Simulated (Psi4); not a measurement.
# GeH4S (SMILES [SH][GeH3]) at B3LYP/6-31G(d) (spherical functions)

Aim: the vertical singlet–triplet gap of GeH4S at B3LYP/6-31G* (spherical functions), from 2 runs. 

The results are computed with Psi4 1.11.

2 further runs of the same task are left out: 2 set aside as unsound or not needed.

**1. Starting point**

The species is GeH4S (6 atoms), meant as a singlet with charge 0. As SMILES, `[SH][GeH3]`. The shape is that of a PBE0-D4/def2-TZVP optimisation.

Bond lengths: S1–Ge2 2.224 Å, S1–H3 1.343 Å, Ge2–H4 1.536 Å, Ge2–H5 1.536 Å, Ge2–H6 1.533 Å. Angles: S1–Ge2–H4 110.4°, S1–Ge2–H5 110.4°, S1–Ge2–H6 104.8°, Ge2–S1–H3 94.6°, H4–Ge2–H5 109.8°, H4–Ge2–H6 110.6°, H5–Ge2–H6 110.6°.

**2. Energy and forces at B3LYP/6-31G(d) (spherical functions)**

The input, job.in:

```
memory 1600 MB

molecule {
  S      0.843400    -1.117400     1.012200
  Ge    -0.180000     0.501500    -0.118600
  H      0.574500    -2.069200     0.103800
  H     -1.667600     0.166300    -0.305900
  H      0.485600     0.702400    -1.488700
  H     -0.013600     1.752500     0.751000
  symmetry c1
  no_reorient
  no_com
}

set {
  basis                6-31G*
  reference            rks
  puream               true
  e_convergence        1e-09
  d_convergence        1e-08
  scf_type             pk
  dft_radial_points    99
  dft_spherical_points 590
}

E, wfn = gradient("b3lyp", return_wfn=True)
print_variables()
```

Launch:

```
$ psi4 -i job.in -o job.out -n 1
```

job.out:

```text
[...]
  Running in c1 symmetry.
[...]
  Nuclear repulsion =  176.863776321841016
[...]
  Multiplicity = 1
[...]
  Nalpha       = 26
  Nbeta        = 26
[...]
    Number of basis functions: 58
[...]
   @RKS iter   1: -2475.88282466535702   -1.85540e+00   4.64468e-02 DIIS/ADIIS
[...]
   @RKS iter  11: -2477.36399546335588   -2.27374e-12   6.92864e-09 DIIS
[...]
    Orbital Energies [Eh]
    ---------------------
    Doubly Occupied:
       1A   -398.748653     2A    -88.853914     3A    -49.827159
       4A    -44.351081     5A    -44.350315     6A    -44.350197
       7A     -7.934133     8A     -6.257611     9A     -5.897464
      10A     -5.894569    11A     -5.888231    12A     -4.429603
      13A     -4.427229    14A     -4.426832    15A     -1.233079
      16A     -1.231901    17A     -1.231534    18A     -1.228845
      19A     -1.228780    20A     -0.733129    21A     -0.559607
      22A     -0.415369    23A     -0.362941    24A     -0.353569
      25A     -0.323014    26A     -0.254315
[...]
  @RKS Final Energy: -2477.36399546335588
   => Energetics <=
    Nuclear Repulsion Energy =            176.8637763218410157
    One-Electron Energy =               -3798.6144975092674940
    Two-Electron Energy =                1229.8842447958522826
    DFT Exchange-Correlation Energy =     -85.4975190717818094
    Empirical Dispersion Energy =           0.0000000000000000
    VV10 Nonlocal Energy =                  0.0000000000000000
    Total Energy =                      -2477.3639954633558773
[...]
 Multipole Moments:
 ------------------------------------------------------------------------------------
     Multipole            Electronic (a.u.)      Nuclear  (a.u.)        Total (a.u.)
 ------------------------------------------------------------------------------------
 L = 1.  Multiply by 2.5417464519 to convert [e a0] to [Debye]
 Dipole X            :        -13.7581528           13.4421888           -0.3159640
 Dipole Y            :          2.5356618           -2.4158259            0.1198360
 Dipole Z            :        -22.1743653           21.6566393           -0.5177260
 Magnitude           :                                                    0.6182508
[...]
  -Total Gradient:
     Atom            X                  Y                   Z
    ------   -----------------  -----------------  -----------------
       1       -0.004268688002     0.002806760587    -0.006481956445
       2        0.001993712746    -0.003903696569     0.001879810303
       3        0.000504885480     0.003660767568     0.002556690093
       4        0.003116831104     0.000486000325     0.000561951421
       5       -0.001173919110    -0.000574952694     0.002912192756
       6       -0.000172489224    -0.002475058653    -0.001428035316
[...]
```

It took 12 s on 1 thread of Intel Xeon Platinum 8488C (Sapphire Rapids), shared host; peak memory 0.71 GiB.

**3. The triplet at the same level**

The input, job.json:

```json
{
  "schema_name": "qcschema_input",
  "schema_version": 1,
  "molecule": {
    "schema_name": "qcschema_molecule",
    "schema_version": 2,
    "symbols": ["S", "Ge", "H", "H", "H", "H"],
    "geometry": [1.59379501, -2.11157997, 1.91278078, -0.3401507, 0.94769765, -0.22412152, 1.08564766, -3.9102213, 0.19615357, -3.15130729, 0.31426145, -0.57806722, 0.91765101, 1.32734363, -2.81323528, -0.02570028, 3.31174503, 1.41918432],
    "molecular_charge": 0,
    "molecular_multiplicity": 3,
    "fix_symmetry": "c1",
    "fix_com": true,
    "fix_orientation": true
  },
  "driver": "gradient",
  "model": {
    "method": "b3lyp",
    "basis": "6-31G*"
  },
  "keywords": {
    "reference": "uks",
    "puream": true,
    "e_convergence": 1e-09,
    "d_convergence": 1e-08,
    "scf_type": "pk",
    "dft_radial_points": 99,
    "dft_spherical_points": 590,
    "maxiter": 200,
    "scf_properties": ["WIBERG_LOWDIN_INDICES", "MAYER_INDICES", "DIPOLE"]
  }
}
```

Launch:

```
$ psi4 --qcschema job.json -n 1 --memory 1600MB
```

stdout (excerpt; [...] marks lines left out):

```text
[...]
  Running in c1 symmetry.
[...]
  Nuclear repulsion =  176.863776559037262
[...]
  Multiplicity = 3
[...]
  Nalpha       = 27
  Nbeta        = 25
[...]
    Number of basis functions: 58
[...]
   @UKS iter   1: -2475.57243815805350   -1.54502e+00   4.70299e-02 ADIIS/DIIS
[...]
   @UKS iter  19: -2477.16444152937129   -8.13998e-11   8.36306e-09 DIIS
[...]
   @S^2 Observed:                2.004420528E+00
[...]
  @UKS Final Energy: -2477.16444152937129
   => Energetics <=
    Nuclear Repulsion Energy =            176.8637765590372624
    One-Electron Energy =               -3798.4202347639443360
    Two-Electron Energy =                1229.8638758069587311
    DFT Exchange-Correlation Energy =     -85.4718591314231873
    Empirical Dispersion Energy =           0.0000000000000000
    VV10 Nonlocal Energy =                  0.0000000000000000
    Total Energy =                      -2477.1644415293712882
[...]
 Multipole Moments:
 ------------------------------------------------------------------------------------
     Multipole            Electronic (a.u.)      Nuclear  (a.u.)        Total (a.u.)
 ------------------------------------------------------------------------------------
 L = 1.  Multiply by 2.5417464519 to convert [e a0] to [Debye]
 Dipole X            :        -13.0623241           13.4421889            0.3798647
 Dipole Y            :          1.4086435           -2.4158259           -1.0071824
 Dipole Z            :        -21.4183428           21.6566392            0.2382964
 Magnitude           :                                                    1.1024966
[...]
  -Total Gradient:
     Atom            X                  Y                   Z
    ------   -----------------  -----------------  -----------------
       1       -0.052916119530     0.077059371364    -0.061481061372
       2        0.040300937447    -0.063137526580     0.044737439401
       3        0.000734345917     0.001353122245     0.001949592353
       4        0.009794477611    -0.004740314986     0.005139654662
       5        0.001289898220    -0.006872302660     0.009825791203
       6        0.000796705524    -0.003662347802    -0.000170842403
[...]
```

The result, in JSON:

```text
{
 "driver": "gradient",
 "model": {
  "method": "b3lyp",
  "basis": "6-31G*"
 },
 "success": true,
 "return_result": [-0.05291611952986111, 0.07705937136358587, -0.0614810613723553, 0.04030093744713151, -0.06313752658044328, 0.04473743940145516, 0.0007343459169838126, 0.0013531222454468, 0.001949592352774393, 0.009794477610743924, -0.004740314985835034, 0.005139654662480458, 0.0012898982203523174, -0.0068723026596159646, 0.009825791202743156, 0.000796705523924357, -0.0036623478023042333, -0.00017084240310363819],
 "properties": {
  "calcinfo_nbasis": 58,
  "calcinfo_nmo": 58,
  "calcinfo_nalpha": 27,
  "calcinfo_nbeta": 25,
  "calcinfo_natom": 6,
  "nuclear_repulsion_energy": 176.86377655903726,
  "return_energy": -2477.1644415293713,
  "return_gradient": [-0.05291611952986111, 0.07705937136358587, -0.0614810613723553, 0.04030093744713151, -0.06313752658044328, 0.04473743940145516, 0.0007343459169838126, 0.0013531222454468, 0.001949592352774393, 0.009794477610743924, -0.004740314985835034, 0.005139654662480458, 0.0012898982203523174, -0.0068723026596159646, 0.009825791202743156, 0.000796705523924357, -0.0036623478023042333, -0.00017084240310363819],
  "scf_one_electron_energy": -3798.4202347639443,
  "scf_two_electron_energy": 1229.8638758069587,
  "scf_xc_energy": -85.47185913142319,
  "scf_dipole_moment": [0.37986473842048163, -1.0071823682678058, 0.2382963858450644],
  "scf_total_energy": -2477.1644415293713,
  "scf_total_gradient": [-0.05291611952986111, 0.07705937136358587, -0.0614810613723553, 0.04030093744713151, -0.06313752658044328, 0.04473743940145516, 0.0007343459169838126, 0.0013531222454468, 0.001949592352774393, 0.009794477610743924, -0.004740314985835034, 0.005139654662480458, 0.0012898982203523174, -0.0068723026596159646, 0.009825791202743156, 0.000796705523924357, -0.0036623478023042333, -0.00017084240310363819],
  "scf_iterations": 19
 }
}
```

It took 22 s on 1 thread of Intel Xeon Platinum 8488C (Sapphire Rapids), shared host; peak memory 0.71 GiB.

**4. What came out**

At B3LYP/6-31G* (spherical functions):

| quantity | value |
| --- | --- |
| singlet: total energy | -2477.36400 Eh |
| singlet: dipole moment | 1.57 D |
| singlet: HOMO energy | -6.92 eV |
| singlet: LUMO energy | -0.23 eV |
| singlet: HOMO–LUMO gap | 6.69 eV |
| singlet: largest force on an atom | 0.424 eV/Å |
| triplet: total energy | -2477.16444 Eh |
| triplet: dipole moment | 2.80 D |
| triplet: HOMO energy (highest over α and β) | -1.95 eV |
| triplet: ⟨S²⟩ | 2.004 |
| triplet: largest force on an atom | 5.753 eV/Å |
| vertical energy of the triplet above the singlet | 5.430 eV |

In words: At this shape the triplet lies 5.43 eV (125 kcal/mol) above the singlet. The largest force (singlet) is 0.42 eV/Å: the shape isn't a stationary point for this species at this level.
